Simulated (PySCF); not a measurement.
# C3H8BOP: core binding energies at several levels of theory

How much do the core binding energies of C3H8BOP (`C=C(BP)OC`) depend on the level of theory, and what does each level cost?

Programs: PySCF 2.14.0, with density-fitted response routines of our own. Each step states its level of theory. These are calculated values for one molecule in the gas phase, unless marked as measured. Atoms count from 0, in the outputs and in this text.

## Step 1: The molecule as given

14 atoms, charge 0, multiplicity 1; geometry from: GFN2-xTB. The atoms were then displaced at random by about 0.01 Å, so the start is not that level's minimum.

Bonds of the start (Å): C0–C1 1.32, C1–B2 1.55, B2–P3 1.90, C1–O4 1.37, O4–C5 1.42, C0–H6 1.05, C0–H7 1.10, B2–H8 1.16, P3–H9 1.37, P3–H10 1.36, C5–H11 1.09, C5–H12 1.10, C5–H13 1.10.

## Step 2: Relaxing the molecule at PBE0-D3(BJ)/def2-SVP

What the job is given:

```
{"job": {"xc": "PBE0", "basis": "def2-SVP", "d3": "d3bj", "grid": 1, "shake": 0.01, "kind": "geom"}, "charge": 0, "multiplicity": 1}
C     -1.563600    -0.695880     0.486670
C     -0.357330    -0.432450     0.013570
B      0.679320    -1.527000    -0.325090
P      2.378680    -0.895620    -0.892290
O      0.149180     0.821520    -0.228020
C     -0.680060     1.947880    -0.006350
H     -1.888410    -1.688090     0.634380
H     -2.287740     0.098210     0.723910
H      0.407810    -2.650430    -0.337920
H      2.616430     0.096240     0.027630
H      3.209870    -1.838690    -0.364950
H     -0.078710     2.815790    -0.271860
H     -1.003280     2.032140     1.037410
H     -1.589320     1.901310    -0.624340
```

The run is started by

```sh
$ OMP_NUM_THREADS=1 python probes_run.py task.json out
```

This one command runs all jobs of the session in turn.

The log of the run:

```text
step   0  E = -559.85839221  max force = 0.032580
step   1  E = -559.86589041  max force = 0.005044
step   2  E = -559.86629919  max force = 0.002319
step   3  E = -559.86640299  max force = 0.001414
step   4  E = -559.86644875  max force = 0.000565
step   5  E = -559.86646168  max force = 0.000641
step   6  E = -559.86646421  max force = 0.000419
optimisation converged
```

Wall time 51 s (1 thread of Arm Neoverse V1, shared host); peak memory 0.5 GiB.

The steps of the relaxation:

| step | energy from step 0 (eV) | largest force component (eV/Å) |
| --- | --- | --- |
| 0 | 0.0000 | 1.6753 |
| 1 | -0.2040 | 0.2594 |
| 2 | -0.2152 | 0.1192 |
| 3 | -0.2180 | 0.0727 |
| 4 | -0.2192 | 0.0291 |
| 5 | -0.2196 | 0.0330 |
| 6 | -0.2197 | 0.0215 |

Close pairs (by a distance rule), those that changed most:

| bond | before (Å) | after (Å) | change (Å) |
| --- | --- | --- | --- |
| P3–H10 | 1.363 | 1.420 | +0.056 |
| B2–H8 | 1.156 | 1.207 | +0.051 |
| P3–H9 | 1.374 | 1.418 | +0.044 |
| C0–H6 | 1.054 | 1.090 | +0.035 |
| C0–C1 | 1.322 | 1.353 | +0.031 |
| B2–P3 | 1.900 | 1.876 | -0.023 |
| C1–O4 | 1.374 | 1.355 | -0.019 |
| O4–C5 | 1.416 | 1.398 | -0.018 |

The end geometry stands in the next job.

| at the end point | value |
| --- | --- |
| point group (found at 0.08 Å tolerance) | C1 |
| rotational constants (GHz, main isotopes) | 5.216, 1.618, 1.253 |
| dipole moment (D) | 2.05 |

## Step 3: Core holes by ΔSCF: SCAN, X2C

What the job is given:

```
{"job": {"kind": "xps"}, "charge": 0, "multiplicity": 1}
C     -1.560060    -0.675533     0.421355
C     -0.317998    -0.351992    -0.007004
B      0.731877    -1.464937    -0.274313
P      2.440855    -1.047741    -0.927225
O      0.124713     0.914069    -0.201091
C     -0.757905     1.972509     0.035174
H     -1.815113    -1.729598     0.529512
H     -2.334662     0.054192     0.669737
H      0.398256    -2.621766    -0.194547
H      2.781364     0.123560    -0.204223
H      3.260714    -1.995635    -0.260457
H     -0.217326     2.899519    -0.195111
H     -1.088214     2.000204     1.089584
H     -1.653639     1.907796    -0.609003
```

Method: delta-SCF UKS SCAN, pcX-2 on the ionised atom, pcseg-1 elsewhere, spin-free X2C.

The log of the run:

```text
ground state, core basis on atom 0 (C), 159 functions
  cycle   1  E = -561.16718826  |g| = 4.93e-01
  cycle   2  E = -561.09882991  |g| = 7.58e-01
  cycle   3  E = -561.21782968  |g| = 1.93e-01
  cycle   4  E = -561.22516416  |g| = 7.04e-02
  cycle   5  E = -561.22632362  |g| = 2.81e-02
  cycle   6  E = -561.22657990  |g| = 6.27e-03
  cycle   7  E = -561.22658990  |g| = 2.21e-03
  cycle   8  E = -561.22659022  |g| = 7.14e-04
  cycle   9  E = -561.22659059  |g| = 1.75e-04
  E(ground) = -561.25856072 Eh
hole in C 1s of atom 0
  cycle   1  E = -549.97834399  |g| = 1.51e+00
  cycle   2  E = -548.44043576  |g| = 2.07e+00
  cycle   3  E = -550.35034034  |g| = 5.76e-01
  cycle   4  E = -550.37263276  |g| = 5.19e-01
  cycle   5  E = -550.55460643  |g| = 1.55e-01
  cycle   6  E = -550.57177598  |g| = 8.36e-02
  cycle   7  E = -550.57572145  |g| = 3.24e-02
  cycle   8  E = -550.57610640  |g| = 1.30e-02
  cycle   9  E = -550.57618878  |g| = 3.53e-03
  cycle  10  E = -550.57619974  |g| = 1.83e-03
  cycle  11  E = -550.57620278  |g| = 6.17e-04
  cycle  12  E = -550.57620278  |g| = 3.61e-04
  E(ion) = -550.60753458 Eh   <S^2> = 0.7821   hole on atom = 1.000   binding energy = 289.829 eV
ground state, core basis on atom 1 (C), 159 functions
  cycle   1  E = -561.22880802  |g| = 6.14e-02
  cycle   2  E = -561.22792332  |g| = 6.13e-02
  cycle   3  E = -561.22827027  |g| = 5.12e-02
  cycle   4  E = -561.22898911  |g| = 8.56e-03
  cycle   5  E = -561.22900811  |g| = 1.16e-03
  cycle   6  E = -561.22900696  |g| = 2.65e-04
  E(ground) = -561.26134938 Eh
hole in C 1s of atom 1
  cycle   1  E = -549.93564691  |g| = 1.51e+00
  cycle   2  E = -547.61091266  |g| = 2.41e+00
  cycle   3  E = -550.15419146  |g| = 6.95e-01
  cycle   4  E = -550.23413737  |g| = 6.47e-01
  cycle   5  E = -550.47601025  |g| = 2.67e-01
  cycle   6  E = -550.50768343  |g| = 1.31e-01
  cycle   7  E = -550.51481331  |g| = 3.28e-02
  cycle   8  E = -550.51533593  |g| = 1.99e-02
  cycle   9  E = -550.51575013  |g| = 9.84e-03
  cycle  10  E = -550.51602117  |g| = 7.75e-03
  cycle  11  E = -550.51621604  |g| = 4.93e-03
  cycle  12  E = -550.51626183  |g| = 1.59e-03
  cycle  13  E = -550.51626548  |g| = 6.66e-04
  cycle  14  E = -550.51626758  |g| = 3.60e-04
  E(ion) = -550.54684368 Eh   <S^2> = 0.8602   hole on atom = 1.000   binding energy = 291.557 eV
ground state, core basis on atom 2 (B), 159 functions
  cycle   1  E = -561.21736429  |g| = 5.21e-02
  cycle   2  E = -561.21639206  |g| = 6.16e-02
  cycle   3  E = -561.21730211  |g| = 3.37e-02
  cycle   4  E = -561.21759146  |g| = 1.51e-02
  cycle   5  E = -561.21764900  |g| = 1.90e-03
  cycle   6  E = -561.21765134  |g| = 3.86e-04
  E(ground) = -561.25090767 Eh
hole in B 1s of atom 2
  cycle   1  E = -553.60591753  |g| = 1.17e+00
  cycle   2  E = -551.78851780  |g| = 2.05e+00
  cycle   3  E = -553.86687428  |g| = 5.65e-01
  cycle   4  E = -553.89426514  |g| = 4.65e-01
  cycle   5  E = -553.98298567  |g| = 2.72e-01
  cycle   6  E = -554.04559624  |g| = 8.72e-02
  cycle   7  E = -554.04981527  |g| = 4.29e-02
  cycle   8  E = -554.05101682  |g| = 2.54e-02
  cycle   9  E = -554.05176257  |g| = 1.74e-02
  cycle  10  E = -554.05220810  |g| = 8.94e-03
  cycle  11  E = -554.05231588  |g| = 5.23e-03
  cycle  12  E = -554.05234195  |g| = 1.94e-03
  cycle  13  E = -554.05235040  |g| = 1.15e-03
  cycle  14  E = -554.05234964  |g| = 9.33e-04
  cycle  15  E = -554.05235098  |g| = 3.97e-04
  E(ion) = -554.08638861 Eh   <S^2> = 1.1115   hole on atom = 1.000   binding energy = 194.956 eV
ground state, core basis on atom 3 (P), 170 functions
  cycle   1  E = -561.33828797  |g| = 3.39e-01
  cycle   2  E = -561.33809406  |g| = 3.64e-02
  cycle   3  E = -561.33705464  |g| = 6.73e-02
  cycle   4  E = -561.33851450  |g| = 1.59e-02
  cycle   5  E = -561.33857595  |g| = 4.95e-03
  cycle   6  E = -561.33857948  |g| = 1.36e-03
  cycle   7  E = -561.33858084  |g| = 2.01e-04
  E(ground) = -561.34061067 Eh
hole in P 1s of atom 3
  cycle   1  E = -481.19211068  |g| = 4.72e+00
  cycle   2  E = -479.66236081  |g| = 2.56e+00
  cycle   3  E = -473.43241774  |g| = 2.92e+00
  cycle   4  E = -482.26608745  |g| = 3.99e-01
  cycle   5  E = -482.26147091  |g| = 4.04e-01
  cycle   6  E = -482.32991549  |g| = 1.65e-01
  cycle   7  E = -482.34206902  |g| = 5.50e-02
  cycle   8  E = -482.34356308  |g| = 2.73e-02
  cycle   9  E = -482.34397734  |g| = 4.37e-03
  cycle  10  E = -482.34398575  |g| = 1.84e-03
  cycle  11  E = -482.34398736  |g| = 4.29e-04
  E(ion) = -482.34720516 Eh   <S^2> = 0.7518   hole on atom = 1.000   binding energy = 2149.520 eV
hole in P 2p of atom 3
  cycle   1  E = -555.92788649  |g| = 1.38e+00
  cycle   2  E = -554.21549744  |g| = 1.73e+00
  cycle   3  E = -555.37076337  |g| = 1.15e+00
  cycle   4  E = -556.29055483  |g| = 2.29e-01
  cycle   5  E = -556.29738711  |g| = 2.14e-01
  cycle   6  E = -556.31940473  |g| = 6.96e-02
  cycle   7  E = -556.31913767  |g| = 6.40e-02
  cycle   8  E = -556.32162539  |g| = 1.53e-02
  cycle   9  E = -556.32175553  |g| = 3.19e-03
  cycle  10  E = -556.32175951  |g| = 1.27e-03
  cycle  11  E = -556.32176243  |g| = 5.50e-04
  cycle  12  E = -556.32176257  |g| = 4.35e-04
  E(ion) = -556.33475327 Eh   <S^2> = 0.7536   hole on atom = 1.002   binding energy = 136.216 eV
  2p3/2 = 135.979 eV   2p1/2 = 136.870 eV
ground state, core basis on atom 4 (O), 159 functions
  cycle   1  E = -561.25440577  |g| = 1.03e-01
  cycle   2  E = -561.25272339  |g| = 9.22e-02
  cycle   3  E = -561.25378617  |g| = 7.25e-02
  cycle   4  E = -561.25495824  |g| = 2.35e-02
  cycle   5  E = -561.25512641  |g| = 4.55e-03
  cycle   6  E = -561.25513274  |g| = 7.18e-04
  cycle   7  E = -561.25513524  |g| = 2.37e-04
  E(ground) = -561.28517999 Eh
hole in O 1s of atom 4
  cycle   1  E = -540.61827211  |g| = 2.23e+00
  cycle   2  E = -537.85929127  |g| = 2.86e+00
  cycle   3  E = -540.77021611  |g| = 1.04e+00
  cycle   4  E = -541.40426879  |g| = 3.20e-01
  cycle   5  E = -541.41872916  |g| = 2.40e-01
  cycle   6  E = -541.44379848  |g| = 1.09e-01
  cycle   7  E = -541.45034453  |g| = 1.04e-02
  cycle   8  E = -541.45036852  |g| = 8.13e-03
  cycle   9  E = -541.45041287  |g| = 3.00e-03
  cycle  10  E = -541.45042354  |g| = 1.58e-03
  cycle  11  E = -541.45042670  |g| = 1.02e-03
  cycle  12  E = -541.45043103  |g| = 8.42e-04
  cycle  13  E = -541.45043668  |g| = 4.87e-04
  E(ion) = -541.48059247 Eh   <S^2> = 0.7647   hole on atom = 1.000   binding energy = 538.910 eV
ground state, core basis on atom 5 (C), 159 functions
  cycle   1  E = -561.22634276  |g| = 8.12e-02
  cycle   2  E = -561.22402973  |g| = 1.23e-01
  cycle   3  E = -561.22667450  |g| = 3.45e-02
  cycle   4  E = -561.22681052  |g| = 2.35e-02
  cycle   5  E = -561.22697930  |g| = 1.47e-03
  cycle   6  E = -561.22698031  |g| = 5.22e-04
  cycle   7  E = -561.22697914  |g| = 9.93e-05
  E(ground) = -561.25839250 Eh
hole in C 1s of atom 5
  cycle   1  E = -549.92708723  |g| = 1.50e+00
  cycle   2  E = -547.21834249  |g| = 2.43e+00
  cycle   3  E = -550.00410975  |g| = 9.90e-01
  cycle   4  E = -550.36240593  |g| = 5.17e-01
  cycle   5  E = -550.44708482  |g| = 2.44e-01
  cycle   6  E = -550.46967177  |g| = 1.34e-01
  cycle   7  E = -550.48032773  |g| = 2.10e-02
  cycle   8  E = -550.48052001  |g| = 9.84e-03
  cycle   9  E = -550.48057237  |g| = 5.32e-03
  cycle  10  E = -550.48059341  |g| = 2.20e-03
  cycle  11  E = -550.48059750  |g| = 9.24e-04
  cycle  12  E = -550.48059822  |g| = 4.64e-04
  E(ion) = -550.51079455 Eh   <S^2> = 0.7721   hole on atom = 1.000   binding energy = 292.457 eV
```

Wall time 71 s (1 thread of Arm Neoverse V1, shared host); peak memory 0.67 GiB.

Binding energies by hole, beside the orbital energy of the ground state; the difference holds orbital relaxation and, for a density functional, its self-interaction error:

| hole | stands for | environment | ΔSCF (eV; 2p as the shell's mean) | −ε (eV) | ⟨S²⟩ |
| --- | --- | --- | --- | --- | --- |
| C1s on C0 | C0 | β carbon of an enol-ether or enamine type C=C | 289.83 | 273.7 | 0.782 |
| C1s on C1 | C1 | alkene carbon bearing oxygen | 291.56 (doubtful) | 275.0 | 0.860 |
| B1s on B2 | B2 | boron bonded to C, P, H | 194.96 (doubtful) | 180.2 | 1.111 |
| P1s on P3 | P3 | phosphorus bonded to B, 2 H | 2149.52 | 2092.4 | 0.752 |
| P2p on P3 | P3 | phosphorus bonded to B, 2 H | 136.28 | 125.4 | 0.754 |
| O1s on O4 | O4 | ether oxygen | 538.91 | 517.5 | 0.765 |
| C1s on C5 | C5 | methyl carbon bonded to O | 292.46 | 275.1 | 0.772 |

Doubtful: the ion did not converge, its hole moved, or its ⟨S²⟩ is well above 0.75.

With the spin-orbit splitting: P3 2p3/2 135.98, 2p1/2 136.87 eV. The table gives each 2p level as the mean over the whole 2p shell (two parts 2p3/2, one part 2p1/2), which differs a little from the single hole in the log.

## Step 4: Core holes by ΔSCF: B3LYP, X2C

Settings changed since step 3:

```diff
@@ -1,2 +1,2 @@
-{"job": {"kind": "xps"}, "charge": 0, "multiplicity": 1}
+{"job": {"kind": "xps", "xc": "B3LYP"}, "charge": 0, "multiplicity": 1}
 C     -1.560060    -0.675533     0.421355
```

With the program's defaults for keys left out, this is: delta-SCF UKS B3LYP, pcX-2 on the ionised atom, pcseg-1 elsewhere, spin-free X2C.

The log of the run:

```text
ground state, core basis on atom 0 (C), 159 functions
  cycle   1  E = -561.30065220  |g| = 4.83e-01
  cycle   2  E = -561.25231671  |g| = 7.07e-01
  cycle   3  E = -561.34899756  |g| = 1.26e-01
  cycle   4  E = -561.35180468  |g| = 5.29e-02
  cycle   5  E = -561.35246447  |g| = 1.61e-02
  cycle   6  E = -561.35253823  |g| = 4.33e-03
  cycle   7  E = -561.35254264  |g| = 1.06e-03
  cycle   8  E = -561.35254410  |g| = 1.85e-04
  E(ground) = -561.35240022 Eh
hole in C 1s of atom 0
  cycle   1  E = -550.10589924  |g| = 1.52e+00
  cycle   2  E = -548.86794131  |g| = 2.01e+00
  cycle   3  E = -550.54131038  |g| = 4.78e-01
  cycle   4  E = -550.58837712  |g| = 3.98e-01
  cycle   5  E = -550.68996993  |g| = 8.99e-02
  cycle   6  E = -550.69519304  |g| = 2.66e-02
  cycle   7  E = -550.69565687  |g| = 9.62e-03
  cycle   8  E = -550.69569144  |g| = 5.04e-03
  cycle   9  E = -550.69570456  |g| = 1.29e-03
  cycle  10  E = -550.69570666  |g| = 7.66e-04
  cycle  11  E = -550.69570774  |g| = 2.46e-04
  E(ion) = -550.69553837 Eh   <S^2> = 0.7676   hole on atom = 1.000   binding energy = 289.988 eV
ground state, core basis on atom 1 (C), 159 functions
  cycle   1  E = -561.35449212  |g| = 4.49e-02
  cycle   2  E = -561.35435415  |g| = 3.15e-02
  cycle   3  E = -561.35446931  |g| = 2.17e-02
  cycle   4  E = -561.35458115  |g| = 5.98e-03
  cycle   5  E = -561.35458963  |g| = 7.02e-04
  cycle   6  E = -561.35458941  |g| = 1.57e-04
  E(ground) = -561.35458864 Eh
hole in C 1s of atom 1
  cycle   1  E = -550.06503001  |g| = 1.52e+00
  cycle   2  E = -548.38428836  |g| = 2.26e+00
  cycle   3  E = -550.46540990  |g| = 4.90e-01
  cycle   4  E = -550.45907914  |g| = 5.25e-01
  cycle   5  E = -550.62664993  |g| = 1.41e-01
  cycle   6  E = -550.63483559  |g| = 6.63e-02
  cycle   7  E = -550.63663523  |g| = 1.53e-02
  cycle   8  E = -550.63679260  |g| = 6.22e-03
  cycle   9  E = -550.63684123  |g| = 3.05e-03
  cycle  10  E = -550.63687675  |g| = 2.14e-03
  cycle  11  E = -550.63690086  |g| = 8.59e-04
  cycle  12  E = -550.63690540  |g| = 2.67e-04
  E(ion) = -550.63688613 Eh   <S^2> = 0.7809   hole on atom = 1.000   binding energy = 291.644 eV
ground state, core basis on atom 2 (B), 159 functions
  cycle   1  E = -561.34485405  |g| = 3.41e-02
  cycle   2  E = -561.34482580  |g| = 1.83e-02
  cycle   3  E = -561.34486970  |g| = 1.32e-02
  cycle   4  E = -561.34491374  |g| = 4.93e-03
  cycle   5  E = -561.34491826  |g| = 3.11e-04
  E(ground) = -561.34485213 Eh
hole in B 1s of atom 2
  cycle   1  E = -553.71853696  |g| = 1.17e+00
  cycle   2  E = -552.22200531  |g| = 1.94e+00
  cycle   3  E = -554.03126332  |g| = 4.97e-01
  cycle   4  E = -554.11267853  |g| = 3.04e-01
  cycle   5  E = -554.15234752  |g| = 1.21e-01
  cycle   6  E = -554.16227216  |g| = 5.65e-02
  cycle   7  E = -554.16424716  |g| = 1.59e-02
  cycle   8  E = -554.16449135  |g| = 5.45e-03
  cycle   9  E = -554.16460171  |g| = 4.39e-03
  cycle  10  E = -554.16472240  |g| = 3.64e-03
  cycle  11  E = -554.16481334  |g| = 2.95e-03
  cycle  12  E = -554.16482959  |g| = 1.48e-03
  cycle  13  E = -554.16483605  |g| = 5.40e-04
  cycle  14  E = -554.16483768  |g| = 4.80e-04
  E(ion) = -554.16473847 Eh   <S^2> = 0.8759   hole on atom = 1.000   binding energy = 195.381 eV
ground state, core basis on atom 3 (P), 170 functions
  cycle   1  E = -561.44583698  |g| = 1.92e-01
  cycle   2  E = -561.44594988  |g| = 3.29e-02
  cycle   3  E = -561.44598046  |g| = 1.72e-02
  cycle   4  E = -561.44601555  |g| = 5.43e-03
  cycle   5  E = -561.44602350  |g| = 1.53e-03
  cycle   6  E = -561.44602344  |g| = 2.83e-04
  E(ground) = -561.44599316 Eh
hole in P 1s of atom 3
  cycle   1  E = -481.37158201  |g| = 4.76e+00
  cycle   2  E = -480.19568501  |g| = 2.45e+00
  cycle   3  E = -478.37402874  |g| = 2.21e+00
  cycle   4  E = -482.45808897  |g| = 3.29e-01
  cycle   5  E = -482.42588195  |g| = 4.28e-01
  cycle   6  E = -482.50955230  |g| = 1.19e-01
  cycle   7  E = -482.51573625  |g| = 2.74e-02
  cycle   8  E = -482.51611797  |g| = 1.00e-02
  cycle   9  E = -482.51615978  |g| = 3.57e-03
  cycle  10  E = -482.51616665  |g| = 1.11e-03
  cycle  11  E = -482.51616794  |g| = 2.52e-04
  E(ion) = -482.51613432 Eh   <S^2> = 0.7517   hole on atom = 1.000   binding energy = 2147.791 eV
hole in P 2p of atom 3
  cycle   1  E = -556.06161816  |g| = 1.37e+00
  cycle   2  E = -555.86068740  |g| = 1.21e+00
  cycle   3  E = -556.34852528  |g| = 3.89e-01
  cycle   4  E = -556.42686828  |g| = 1.81e-01
  cycle   5  E = -556.44121159  |g| = 9.87e-02
  cycle   6  E = -556.44578368  |g| = 2.08e-02
  cycle   7  E = -556.44598024  |g| = 4.59e-03
  cycle   8  E = -556.44599068  |g| = 1.98e-03
  cycle   9  E = -556.44599212  |g| = 6.13e-04
  cycle  10  E = -556.44599240  |g| = 1.62e-04
  E(ion) = -556.44593419 Eh   <S^2> = 0.7523   hole on atom = 1.002   binding energy = 136.059 eV
  2p3/2 = 135.820 eV   2p1/2 = 136.705 eV
ground state, core basis on atom 4 (O), 159 functions
  cycle   1  E = -561.37964096  |g| = 6.80e-02
  cycle   2  E = -561.37936626  |g| = 4.64e-02
  cycle   3  E = -561.37944483  |g| = 4.21e-02
  cycle   4  E = -561.37978955  |g| = 6.57e-03
  cycle   5  E = -561.37980248  |g| = 1.25e-03
  cycle   6  E = -561.37980262  |g| = 2.35e-04
  E(ground) = -561.37960507 Eh
hole in O 1s of atom 4
  cycle   1  E = -540.75689729  |g| = 2.24e+00
  cycle   2  E = -540.10838860  |g| = 2.34e+00
  cycle   3  E = -541.46917347  |g| = 5.09e-01
  cycle   4  E = -541.49633170  |g| = 4.01e-01
  cycle   5  E = -541.58226932  |g| = 4.89e-02
  cycle   6  E = -541.58318260  |g| = 1.10e-02
  cycle   7  E = -541.58325741  |g| = 4.29e-03
  cycle   8  E = -541.58327107  |g| = 1.30e-03
  cycle   9  E = -541.58327193  |g| = 3.67e-04
  E(ion) = -541.58315583 Eh   <S^2> = 0.7571   hole on atom = 1.000   binding energy = 538.689 eV
ground state, core basis on atom 5 (C), 159 functions
  cycle   1  E = -561.35228351  |g| = 5.93e-02
  cycle   2  E = -561.35161215  |g| = 7.44e-02
  cycle   3  E = -561.35253711  |g| = 1.98e-02
  cycle   4  E = -561.35259175  |g| = 1.06e-02
  cycle   5  E = -561.35262193  |g| = 1.17e-03
  cycle   6  E = -561.35262262  |g| = 1.72e-04
  E(ground) = -561.35254446 Eh
hole in C 1s of atom 5
  cycle   1  E = -550.05484149  |g| = 1.51e+00
  cycle   2  E = -547.51244455  |g| = 2.39e+00
  cycle   3  E = -550.25933070  |g| = 8.42e-01
  cycle   4  E = -550.53473723  |g| = 4.05e-01
  cycle   5  E = -550.59004533  |g| = 1.57e-01
  cycle   6  E = -550.59811034  |g| = 8.17e-02
  cycle   7  E = -550.60186531  |g| = 1.50e-02
  cycle   8  E = -550.60197270  |g| = 4.59e-03
  cycle   9  E = -550.60198704  |g| = 2.04e-03
  cycle  10  E = -550.60199006  |g| = 6.62e-04
  cycle  11  E = -550.60199050  |g| = 2.47e-04
  E(ion) = -550.60193397 Eh   <S^2> = 0.7612   hole on atom = 1.000   binding energy = 292.539 eV
```

It took 81 s on 1 thread of Arm Neoverse V1, shared host; peak memory 0.73 GiB.

Binding energies by hole, beside the orbital energy of the ground state; the difference holds orbital relaxation and, for a density functional, its self-interaction error:

| hole | stands for | environment | ΔSCF (eV; 2p as the shell's mean) | −ε (eV) | ⟨S²⟩ |
| --- | --- | --- | --- | --- | --- |
| C1s on C0 | C0 | β carbon of an enol-ether or enamine type C=C | 289.99 | 277.1 | 0.768 |
| C1s on C1 | C1 | alkene carbon bearing oxygen | 291.64 | 278.3 | 0.781 |
| B1s on B2 | B2 | boron bonded to C, P, H | 195.38 (doubtful) | 183.8 | 0.876 |
| P1s on P3 | P3 | phosphorus bonded to B, 2 H | 2147.79 | 2101.8 | 0.752 |
| P2p on P3 | P3 | phosphorus bonded to B, 2 H | 136.11 | 127.6 | 0.752 |
| O1s on O4 | O4 | ether oxygen | 538.69 | 521.8 | 0.757 |
| C1s on C5 | C5 | methyl carbon bonded to O | 292.54 | 278.5 | 0.761 |

Doubtful: the ion did not converge, its hole moved, or its ⟨S²⟩ is well above 0.75.

With the spin-orbit splitting: P3 2p3/2 135.82, 2p1/2 136.70 eV. The table gives each 2p level as the mean over the whole 2p shell (two parts 2p3/2, one part 2p1/2), which differs a little from the single hole in the log.

(Continued in part 2 of 4.)
